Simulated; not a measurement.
# MgZn5S6: a closer look at a trial structure, part 4 of 4

Aim: for this structure of MgZn5S6, compute bands, density of states and charges, tighten the relaxation and compute its phonons.

DFT PBE, scalar-relativistic, plane waves, PAW. The steps go on from the part before.

## 7. Force constants and dispersion

input.yaml reads:

```yaml
crystal:
  lattice:
    - [3.8766975191, 0.0, 0.0]
    - [-1.9383487596, 3.3573185343, 0.0]
    - [0.0, 0.0, 19.0325406047]
  atoms:
    - { symbol: Mg, position: [0.3333333333, 0.6666666667, 0.1665424419] }
    - { symbol: Zn, position: [0.0, 0.0, 0.995912115] }
    - { symbol: Zn, position: [0.0, 0.0, 0.5021384745] }
    - { symbol: Zn, position: [0.6666666667, 0.3333333333, 0.6668251249] }
    - { symbol: Zn, position: [0.6666666667, 0.3333333333, 0.3376723299] }
    - { symbol: Zn, position: [0.3333333333, 0.6666666667, 0.8312208552] }
    - { symbol: S, position: [0.0, 0.0, 0.1196477931] }
    - { symbol: S, position: [0.0, 0.0, 0.626294194] }
    - { symbol: S, position: [0.3333333333, 0.6666666667, 0.296451008] }
    - { symbol: S, position: [0.6666666667, 0.3333333333, 0.7907257783] }
    - { symbol: S, position: [0.6666666667, 0.3333333333, 0.4614329318] }
    - { symbol: S, position: [0.3333333333, 0.6666666667, 0.9551369535] }
basis:
  ecutwfc: 420
kpoints:
  mp_grid: { grid: [12, 12, 2] }
hamiltonian:
  xc: pbe
scf:
  occupations: { method: fixed }
output:
  eigenvalues: true
phonons:
  method: dfpt
  dielectric: true
  rigid_motions: translations
  qmesh: [2, 2, 1]
  temperatures: { t_max: 1000, t_step: 100 }
  qpath:
    path:
      - [[0.0, 0.0, 0.0], [0.5, 0.0, 0.0], [0.33333333, 0.33333333, 0.0], [0.0, 0.0, 0.0], [0.0, 0.0, 0.5], [0.5, 0.0, 0.5], [0.33333333, 0.33333333, 0.5], [0.0, 0.0, 0.5]]
      - [[0.5, 0.0, 0.5], [0.5, 0.0, 0.0]]
      - [[0.33333333, 0.33333333, 0.5], [0.33333333, 0.33333333, 0.0]]
    npoints: 8
```

Command:

```console
> dft run input.yaml --threads 4 --pin off --max-ram 8192MiB --backend cpu --events-out ev --progress --plain --runs-dir out
```

What it wrote:

```text
Warning: phonons: the dynamical matrix that this run interpolates holds no multipole term above the dipole-dipole one, and a site of this crystal is no centre of inversion, so its interpolated transverse optical and acoustic branches and sound speeds can stay off near Gamma, and the density of states and the thermodynamics with them. What a run solves at a wave vector of phonons.qpoints, Gamma apart, where the deck admits one, is free of this, and under fd what a larger phonons.supercell samples
Warning: RAYON_NUM_THREADS=4 ignored (pool sized by the plan → 4); use --threads N
Engine: dft, x86_64-unknown-linux-gnu
Pseudopotentials: kind: paw
Pseudopotential: Mg, paw, valence charge 10, recommended cutoff 420 eV (normal), Mg.paw
Pseudopotential: Zn, paw, valence charge 12, recommended cutoff 420 eV (normal), Zn.paw
Pseudopotential: S, paw, valence charge 6, recommended cutoff 420 eV (normal), S.paw
Functional definition: PBE
  parameter kappa = 0.804
  parameter beta = 0.06672455060314922
  exchange = pbe_x(kappa = kappa, mu = beta*pi^2/3)
  correlation = pbe_c(beta = beta)
Crystal: 12 atoms, lattice volume = 247.714 Å³
Basis set: ecut = 420 eV, 4911 PW (Γ), exchange–correlation on 54×54×256 points (8 copies of the dense FFT grid, shifted against one another)
Bands: 65, of which v1, the nominal top of the filled ones, is band 53 counted from 1 (52 counted from 0)
Symmetry: 6 space group operations
k-points: 86 of 288 (irreducible under 2 space group operations, time reversal used)
Non-local potential: Mg, projectors of the file, l = 0: 3, l = 1: 2, l = 2: 1
Non-local potential: Zn, projectors of the file, l = 0: 2, l = 1: 2, l = 2: 3, l = 3: 1
Non-local potential: S, projectors of the file, l = 0: 2, l = 1: 2, l = 2: 2
PAW form: soft (Blöchl's): semilocal exchange-correlation on the pseudo side does not see the compensation charge
PAW one-centre angular grid: Mg, 110 points (default); XC on 64 Gauss nodes
PAW one-centre angular grid: Zn, 590 points (default); XC on 64 Gauss nodes
PAW one-centre angular grid: S, 110 points (default); XC on 64 Gauss nodes
Initial density: superposition of atomic densities (neutral atoms: chi_scale 0, normalization atom), corrected by the library's trained network
Initial wavefunctions: pseudopotential atomic-orbital guess
Functional: x = pbe(κ = 0.804, μ = 0.2195149727645171), c = pbe(β = 0.06672455060314922)
SCF iter   1: F=—  HF=-23942.310099 eV  |F-HF|=—  |Δ(HF+E_count)|=         —  Δρ=7.20e-4  dr2=3.53e-3  ethr=1.77e-3  ⟨swp⟩=4.8  Hψ=20515  notcnv=0  defer=693
preconditioner: auto → Resta (q_TF=auto, 2.368 Å⁻¹)  ε∞=6.0  [insulator: Δε(μ)=2.098 eV  Ē_g=10.483 eV  n_scr=68 (ndim 8)  ℏωp=23.4 eV  f_vac=0.034  ε∞_Penn≈6.0]
SCF iter   2: F=—  HF=-23942.308750 eV  |F-HF|=—  |Δ(HF+E_count)|=   1.35e-3  Δρ=3.96e-4  dr2=9.31e-4  ethr=3.33e-6  ⟨swp⟩=2.4  Hψ=11185  notcnv=0  defer=860
SCF iter   3: F=—  HF=-23942.308788 eV  |F-HF|=—  |Δ(HF+E_count)|=   3.85e-5  Δρ=1.82e-4  dr2=8.64e-5  ethr=8.78e-7  ⟨swp⟩=2.0  Hψ=9882  notcnv=0  defer=860
SCF iter   4: F=—  HF=-23942.308771 eV  |F-HF|=—  |Δ(HF+E_count)|=   1.72e-5  Δρ=9.01e-5  dr2=3.16e-5  ethr=8.15e-8  ⟨swp⟩=2.0  Hψ=9703  notcnv=0  defer=674
SCF iter   5: F=—  HF=-23942.308771 eV  |F-HF|=—  |Δ(HF+E_count)|=   2.51e-7  Δρ=5.50e-5  dr2=9.96e-6  ethr=2.98e-8  ⟨swp⟩=2.0  Hψ=9710  notcnv=0  defer=550
SCF iter   6: F=—  HF=-23942.308771 eV  |F-HF|=—  |Δ(HF+E_count)|=   3.23e-7  Δρ=1.62e-5  dr2=9.63e-7  ethr=9.39e-9  ⟨swp⟩=2.0  Hψ=8936  notcnv=0  defer=488
SCF iter   7: F=—  HF=-23942.308872 eV  |F-HF|=—  |Δ(HF+E_count)|=   1.01e-4  Δρ=4.81e-6  dr2=7.52e-8  ethr=9.09e-10  ⟨swp⟩=2.0  Hψ=9711  notcnv=0  defer=461
SCF iter   8: F=—  HF=-23942.308872 eV  |F-HF|=—  |Δ(HF+E_count)|=   5.14e-8  Δρ=3.05e-6  dr2=1.62e-8  ethr=7.09e-11  ⟨swp⟩=2.0  Hψ=9710  notcnv=0  defer=461
SCF iter   9: F=—  HF=-23942.308872 eV  |F-HF|=—  |Δ(HF+E_count)|=   2.15e-9  Δρ=1.83e-6  dr2=5.52e-9  ethr=1.53e-11  ⟨swp⟩=2.0  Hψ=8850  notcnv=0  defer=461
SCF iter  10: F=—  HF=-23942.308872 eV  |F-HF|=—  |Δ(HF+E_count)|=  6.04e-10  Δρ=5.03e-7  dr2=6.41e-10  ethr=5.21e-12  ⟨swp⟩=2.0  Hψ=8414  notcnv=0  defer=461
SCF iter  11: F=-23942.308872 eV  HF=-23942.308872 eV  |F-HF|=2.18e-11  |Δ(HF+E_count)|=  4.00e-10  Δρ=1.17e-7  dr2=4.33e-11  ethr=1.00e-12  ⟨swp⟩=15.0  Hψ=40626  notcnv=0
SCF 1 converged in 11 iterations: F = -23942.308872 eV  dr2 = 4.33e-11
DFPT response loops at Γ: preconditioner auto → Resta (q_TF=auto, 2.368 Å⁻¹)  ε∞=5.3 (no band partly filled); β = 1.00, the filter's whole step (`scf.mixing.beta` (0.50) is not read by the response loops at its default; to damp them type it under 1.00, their step now; it binds the ground state too); Broyden in place of MSR1
── the response to a field inside a basis, on 12×12×2 k-points: an SCF that follows is theirs, and a resumed run solves both again ──
Bands: 54, of which v1, the nominal top of the filled ones, is band 53 counted from 1 (52 counted from 0)
k-points: 78 of 288 (irreducible under 2 space group operations, time reversal used)
Initial density: handed on by an earlier stage of this run
Initial wavefunctions: pseudopotential atomic-orbital guess (no wavefunctions were taken with the density)
Eigensolver: Dense (78 Hₖ)
SCF iter   1: F=—  HF=-23941.802673 eV  |F-HF|=—  |Δ(HF+E_count)|=         —  Δρ=7.44e-4  dr2=5.70e-4  ethr=1.00e-1
preconditioner: auto → Resta (q_TF=auto, 2.368 Å⁻¹)  ε∞=7.7  [insulator: Δε(μ)=2.368 eV  Ē_g=9.043 eV  n_scr=68 (ndim 8)  ℏωp=23.4 eV  f_vac=0.034  ε∞_Penn≈7.7]
SCF iter   2: F=—  HF=-23941.802668 eV  |F-HF|=—  |Δ(HF+E_count)|=   5.83e-6  Δρ=3.03e-4  dr2=1.08e-4  ethr=5.38e-7
SCF iter   3: F=—  HF=-23941.802689 eV  |F-HF|=—  |Δ(HF+E_count)|=   2.14e-5  Δρ=1.84e-4  dr2=4.39e-5  ethr=1.02e-7
SCF iter   4: F=—  HF=-23941.802703 eV  |F-HF|=—  |Δ(HF+E_count)|=   1.35e-5  Δρ=2.85e-5  dr2=3.43e-6  ethr=4.14e-8
SCF iter   5: F=—  HF=-23941.802704 eV  |F-HF|=—  |Δ(HF+E_count)|=   1.20e-6  Δρ=9.56e-6  dr2=3.28e-7  ethr=3.23e-9
SCF iter   6: F=—  HF=-23941.802704 eV  |F-HF|=—  |Δ(HF+E_count)|=   3.63e-7  Δρ=1.05e-5  dr2=1.70e-7  ethr=3.09e-10
SCF iter   7: F=-23941.802704 eV  HF=-23941.802704 eV  |F-HF|=1.22e-8  |Δ(HF+E_count)|=   5.79e-8  Δρ=2.40e-6  dr2=1.12e-8  ethr=1.60e-10
SCF 1 converged in 7 iterations: F = -23941.802704 eV  dr2 = 1.12e-8
DFPT response loops at Γ: preconditioner auto → Resta (q_TF=auto, 2.368 Å⁻¹)  ε∞=5.0 (no band partly filled); β = 1.00, the filter's whole step (`scf.mixing.beta` (0.50) is not read by the response loops at its default; to damp them type it under 1.00, their step now; it binds the ground state too); Broyden in place of MSR1
WARN: field response: ε∞ stands inside a basis, on 12×12×2 points; the force constants stand on the 12×12×2 k-mesh, whose period is 13.84 times the interband length at k = (0.0000, 0.0000, 0.0000), direct gap 2.112 eV, under 14: take them and everything formed from them as unconverged, and compare with a denser kpoints.mp_grid
NSCF: frozen V_eff on 38 k-points
NSCF: frozen V_eff on 172 k-points
DFPT response loops at q = (0, -0.5, 0) (fractional): preconditioner auto → Resta (q_TF=auto, 2.368 Å⁻¹)  ε∞=5.3 (no band partly filled); β = 1.00, the filter's whole step (`scf.mixing.beta` (0.50) is not read by the response loops at its default; to damp them type it under 1.00, their step now; it binds the ground state too); Broyden in place of MSR1
```

It took 51 min on 4 threads of Intel Xeon Platinum 8259CL at 2.50GHz (Skylake/Cascade Lake), shared host.

The run hit its time limit, so its numbers aren't used.

## 8. Linear response at Γ

input.yaml: that of step 7 with these lines changed.

```diff
@@ -32,9 +32 @@
   rigid_motions: translations
-  qmesh: [2, 2, 1]
-  temperatures: { t_max: 1000, t_step: 100 }
-  qpath:
-    path:
-      - [[0.0, 0.0, 0.0], [0.5, 0.0, 0.0], [0.33333333, 0.33333333, 0.0], [0.0, 0.0, 0.0], [0.0, 0.0, 0.5], [0.5, 0.0, 0.5], [0.33333333, 0.33333333, 0.5], [0.0, 0.0, 0.5]]
-      - [[0.5, 0.0, 0.5], [0.5, 0.0, 0.0]]
-      - [[0.33333333, 0.33333333, 0.5], [0.33333333, 0.33333333, 0.0]]
-    npoints: 8
```

Command:

```console
> dft run input.yaml --threads 4 --pin off --max-ram 8192MiB --backend cpu --events-out ev --progress --plain --runs-dir out
```

What it wrote:

```text
Warning: RAYON_NUM_THREADS=4 ignored (pool sized by the plan → 4); use --threads N
[... 10 set-up lines as earlier in the session ...]
Crystal: 12 atoms, lattice volume = 247.714 Å³
Basis set: ecut = 420 eV, 4911 PW (Γ), exchange–correlation on 54×54×256 points (8 copies of the dense FFT grid, shifted against one another)
Bands: 65, of which v1, the nominal top of the filled ones, is band 53 counted from 1 (52 counted from 0)
[... 1 set-up line as earlier in the session ...]
k-points: 86 of 288 (irreducible under 2 space group operations, time reversal used)
[... 10 set-up lines as earlier in the session ...]
SCF iter   1: F=—  HF=-23942.310099 eV  |F-HF|=—  |Δ(HF+E_count)|=         —  Δρ=7.20e-4  dr2=3.53e-3  ethr=1.77e-3  ⟨swp⟩=4.8  Hψ=20515  notcnv=0  defer=693
preconditioner: auto → Resta (q_TF=auto, 2.368 Å⁻¹)  ε∞=6.0  [insulator: Δε(μ)=2.098 eV  Ē_g=10.483 eV  n_scr=68 (ndim 8)  ℏωp=23.4 eV  f_vac=0.034  ε∞_Penn≈6.0]
SCF iter   2: F=—  HF=-23942.308750 eV  |F-HF|=—  |Δ(HF+E_count)|=   1.35e-3  Δρ=3.96e-4  dr2=9.31e-4  ethr=3.33e-6  ⟨swp⟩=2.4  Hψ=11185  notcnv=0  defer=860
SCF iter   3: F=—  HF=-23942.308788 eV  |F-HF|=—  |Δ(HF+E_count)|=   3.85e-5  Δρ=1.82e-4  dr2=8.64e-5  ethr=8.78e-7  ⟨swp⟩=2.0  Hψ=9882  notcnv=0  defer=860
SCF iter   4: F=—  HF=-23942.308771 eV  |F-HF|=—  |Δ(HF+E_count)|=   1.72e-5  Δρ=9.01e-5  dr2=3.16e-5  ethr=8.15e-8  ⟨swp⟩=2.0  Hψ=9703  notcnv=0  defer=674
SCF iter   5: F=—  HF=-23942.308771 eV  |F-HF|=—  |Δ(HF+E_count)|=   2.51e-7  Δρ=5.50e-5  dr2=9.96e-6  ethr=2.98e-8  ⟨swp⟩=2.0  Hψ=9710  notcnv=0  defer=550
SCF iter   6: F=—  HF=-23942.308771 eV  |F-HF|=—  |Δ(HF+E_count)|=   3.23e-7  Δρ=1.62e-5  dr2=9.63e-7  ethr=9.39e-9  ⟨swp⟩=2.0  Hψ=8936  notcnv=0  defer=488
SCF iter   7: F=—  HF=-23942.308872 eV  |F-HF|=—  |Δ(HF+E_count)|=   1.01e-4  Δρ=4.81e-6  dr2=7.52e-8  ethr=9.09e-10  ⟨swp⟩=2.0  Hψ=9711  notcnv=0  defer=461
SCF iter   8: F=—  HF=-23942.308872 eV  |F-HF|=—  |Δ(HF+E_count)|=   5.14e-8  Δρ=3.05e-6  dr2=1.62e-8  ethr=7.09e-11  ⟨swp⟩=2.0  Hψ=9710  notcnv=0  defer=461
SCF iter   9: F=—  HF=-23942.308872 eV  |F-HF|=—  |Δ(HF+E_count)|=   2.15e-9  Δρ=1.83e-6  dr2=5.52e-9  ethr=1.53e-11  ⟨swp⟩=2.0  Hψ=8850  notcnv=0  defer=461
SCF iter  10: F=—  HF=-23942.308872 eV  |F-HF|=—  |Δ(HF+E_count)|=  6.04e-10  Δρ=5.03e-7  dr2=6.41e-10  ethr=5.21e-12  ⟨swp⟩=2.0  Hψ=8414  notcnv=0  defer=461
SCF iter  11: F=-23942.308872 eV  HF=-23942.308872 eV  |F-HF|=2.18e-11  |Δ(HF+E_count)|=  4.00e-10  Δρ=1.17e-7  dr2=4.33e-11  ethr=1.00e-12  ⟨swp⟩=15.0  Hψ=40626  notcnv=0
SCF 1 converged in 11 iterations: F = -23942.308872 eV  dr2 = 4.33e-11
DFPT response loops at Γ: preconditioner auto → Resta (q_TF=auto, 2.368 Å⁻¹)  ε∞=5.3 (no band partly filled); β = 1.00, the filter's whole step (`scf.mixing.beta` (0.50) is not read by the response loops at its default; to damp them type it under 1.00, their step now; it binds the ground state too); Broyden in place of MSR1
```

Run time: 17 min. Hardware: 4 threads of Intel Xeon Platinum 8259CL at 2.50GHz (Skylake/Cascade Lake), shared host.

The run hit its time limit, so its numbers aren't used.

## 9. What came out

What follows sums up all 4 parts.

| quantity | value |
| --- | --- |
| gap | 2.11 eV, direct on the path |

The gap is 2.11 eV, with the valence top at Γ and the conduction bottom at Γ on the path. Of the projected weight, the top eV of the valence band is S 3p (92 %), and the lowest eV of the conduction band Zn 4s (54 %) and S 3s (26 %).
